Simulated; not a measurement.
# Sn2Ge3Te5: the cost of one run

Program: an electronic-structure code. Level of theory: DFT PBE, scalar-relativistic, plane waves, PAW. These are calculated values, not measurements.

1 further run of the same task is left out (it didn't finish). Runs told in other sessions of the task aren't counted.

## Step 1: The starting structure

It takes space group Cm (No. 8, monoclinic). Conventional cell: a = 15.015 Å, b = 4.345 Å, c = 10.653 Å, α = 90.00°, β = 119.35°, γ = 90.00°. Sn (site symmetry m) has 6 Te at 3.01 to 3.39 Å in its first shell of neighbours. Around Sn (site symmetry m) lie 6 Te at 3.04 to 3.38 Å. Ge (site symmetry m) has 6 Te at 2.86 to 3.30 Å in its first shell of neighbours. Ge (site symmetry m) is surrounded by 5 Te at 2.84 to 3.20 Å. Ge (site symmetry m) is surrounded by 5 Te at 2.86 to 3.17 Å. Te (site symmetry m) has 4 Ge at 2.86 to 3.48 Å and 2 Sn at 3.35 Å in its first shell of neighbours. Te (site symmetry m) has 4 Ge at 2.91 to 3.30 Å and 2 Sn at 3.01 to 3.27 Å in its first shell of neighbours. Te (site symmetry m) is surrounded by 3 Ge at 2.86 to 3.20 Å and 2 Sn at 3.05 Å. Only part of the 10 independent sites is listed.

Coordinates:

```
Sn Ge Te
1.0
     7.50774   -2.17269    0.01273
     7.50774    2.17269    0.01273
    -5.23722    0.00000    9.27633
Sn Ge Te
2 3 5
Direct
  0.20061 0.20061 0.80161
  0.60236 0.60236 0.39853
  0.00317 0.00317 0.00376
  0.80751 0.80751 0.20630
  0.40203 0.40203 0.60555
  0.57151 0.57151 0.89233
  0.38218 0.38218 0.10059
  0.18324 0.18324 0.28040
  0.97278 0.97278 0.49335
  0.79059 0.79059 0.69658
```

It is the end of an earlier relaxation with the same method, from a generated guess; it needn't be the stable form of this composition. At a tolerance of 0.02 Å it has space group Cm (No. 8); it has 30.29 Å³/atom, an uncorrected energy of -0.16 eV/atom over the elements.

## Step 2: Static run: bands, density of states and charges

Input file input.yaml:

```yaml
crystal:
  lattice:
    - [7.5077360099, -2.1726926429, 0.0127263191]
    - [7.5077360099, 2.1726926429, 0.0127263191]
    - [-5.2372150458, 0.0, 9.2763271698]
  atoms:
    - { symbol: Sn, position: [0.2006122705, 0.2006122705, 0.8016072237] }
    - { symbol: Sn, position: [0.6023646227, 0.6023646227, 0.3985307371] }
    - { symbol: Ge, position: [0.0031666028, 0.0031666028, 0.0037606906] }
    - { symbol: Ge, position: [0.8075118423, 0.8075118423, 0.2062972969] }
    - { symbol: Ge, position: [0.4020305143, 0.4020305143, 0.6055520399] }
    - { symbol: Te, position: [0.5715123853, 0.5715123853, 0.8923293949] }
    - { symbol: Te, position: [0.382182307, 0.382182307, 0.1005932072] }
    - { symbol: Te, position: [0.183243342, 0.183243342, 0.2804004543] }
    - { symbol: Te, position: [0.9727818646, 0.9727818646, 0.4933503743] }
    - { symbol: Te, position: [0.7905941486, 0.7905941486, 0.6965785813] }
basis:
  ecutwfc: 420
kpoints:
  mp_grid: { grid: [10, 10, 4] }
  band_path:
    path:
      - [[0.0, 0.0, 0.0], [-0.27755814, 0.27755814, 0.0]]
      - [[-0.72244186, -0.27755814, 0.0], [-0.5, -0.5, 0.0], [0.0, 0.0, 0.0], [-0.5, -0.5, 0.5], [-0.74148196, -0.25851804, 0.5]]
      - [[-0.25851804, 0.25851804, 0.5], [0.0, 0.0, 0.5], [0.0, 0.0, 0.0]]
      - [[-0.5, 0.0, 0.5], [0.0, 0.0, 0.0], [-0.5, 0.0, 0.0]]
    npoints: 14
hamiltonian:
  xc: pbe
scf:
  occupations: { method: gaussian, width: 0.02 }
  n_extra_bands: 25
output:
  forces: true
  stress: true
  eigenvalues: true
  populations: true
  dos: { projected: true, de: 0.02, nscf_kmesh: { grid: [15, 15, 6] } }
  bader: true
  write_density: true
  write_potential: true
  elf: true
  volumetric_format: npy
```

On the command line:

```console
> dft run input.yaml --threads 4 --pin off --max-ram 8192MiB --backend cpu --events-out ev --progress --plain --runs-dir out
```

**Question.** How long does this run take on 4 threads of Intel Xeon at 2.50GHz (Skylake/Cascade Lake), shared host, and how much memory does it need?

About 18 min, with a peak of 5.9 GiB.
